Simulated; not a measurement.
# Mo3C2: one candidate structure, part 3 of 3

Aim: relax Mo3C2 from this start, tetradymite type (R-3m, No. 166), and see where it ends.

DFT PBE, scalar-relativistic, plane waves, PAW. The steps go on from the part before.

## (5) Variant: hubbard.sites [{species: Mo, l: d, u_eff: 5.0}], hubbard.double_counting fll

File input.yaml:

```yaml
crystal:
  lattice:
    - [1.5259883719, 0.8810297973, 7.2750259355]
    - [-1.5259883719, 0.8810297973, 7.2750259355]
    - [0.0, -1.7620595946, 7.2750259355]
  atoms:
    - { symbol: Mo, position: [0.0, 0.0, 0.0] }
    - { symbol: Mo, position: [0.2210911955, 0.2210911955, 0.2210911955] }
    - { symbol: Mo, position: [0.7789088045, 0.7789088045, 0.7789088045] }
    - { symbol: C, position: [0.3935427254, 0.3935427254, 0.3935427254] }
    - { symbol: C, position: [0.6064572746, 0.6064572746, 0.6064572746] }
basis:
  ecutwfc: 420
kpoints:
  mp_grid: { grid: [12, 12, 12] }
hamiltonian:
  xc: pbe
  hubbard: { sites: [{ species: Mo, l: d, u_eff: 5.0 }], double_counting: fll }
scf:
  occupations: { method: gaussian, width: 0.1 }
output:
  forces: true
  eigenvalues: true
  stress: true
```

The run is started by

```
dft run input.yaml --threads 1 --pin off --max-ram 2560MiB --backend cpu --events-out ev --progress --plain --runs-dir out
```

Standard output (excerpt; [...] marks lines left out):

```text
Warning: RAYON_NUM_THREADS=1 ignored (pool sized by the plan → 1); use --threads N
[...]
Mo: projections on atomic orbitals take those of the free atom [Ar 3d10] 4s2 4p6 4d5 5s1, of charge +0.00 (hamiltonian.pseudopotentials.projection_atoms); the dataset's partial waves leave at most 6.0e-6 of an orbital's norm unspanned inside its sphere
[...]
  atom   2  Mo    -0.00000000    -0.00000000     0.27688997
  atom   3  Mo    -0.00000000     0.00000000    -0.27688997
  atom   4  C      0.00000000    -0.00000000     0.02277066
  atom   5  C      0.00000000     0.00000000    -0.02277066
[...]
--- Stress (GPa, compression-positive) ---
        0.772925       0.000000       0.000000
        0.000000       0.772925       0.000000
        0.000000       0.000000       1.839837
  P = ⅓ Tr σ = 1.1286 GPa (11.286 kbar)
--- Band table (eV; the first three rows and the last of 189) ---
[...]
Occupation matrices written to <dir>
```

Wall time 36 s (1 thread of Arm Neoverse V1, shared host); peak memory 0.75 GiB.

```
    run     ending                                        energy change  pressure (GPa)  gap (eV)  force (eV/Å)  cycles     time
 step 4  converged                                                    0             0.0      0.00          0.00       -  2.1 min
variant  converged  +3.73 eV/atom (U changed: no physical gain or loss)             1.1      0.00          0.28      12     36 s
```

Changing the Hubbard U moves the energy by +3.73 eV/atom, and the pressure goes from 0.0 to 1.1 GPa and the largest force goes from 0.00 to 0.28 eV/Å. The U term adds an energy of its own, so the shift says nothing about which run is better.

## (6) Results

The summary covers parts 1 to 3. Changes of volume or cell count from the first structure of part 1.

Formation energies count from the elements, computed with the same settings in runs not shown here.

| quantity | value |
| --- | --- |
| cell (conventional) | a = 3.052 Å, b = 3.052 Å, c = 21.825 Å, α = 90.00°, β = 90.00°, γ = 120.00° |
| space group | R-3m (No. 166) |
| volume | 11.74 Å³/atom |
| gap on the mesh | none (metal) |
| formation energy from the elements | +0.036 eV/atom |

In words: The space group stayed R-3m, and from the first guess the volume went from 11.91 to 11.74 Å³/atom. The formation energy of +0.04 eV/atom is positive, so the elements lie lower than this structure; another structure of the compound can lie lower.
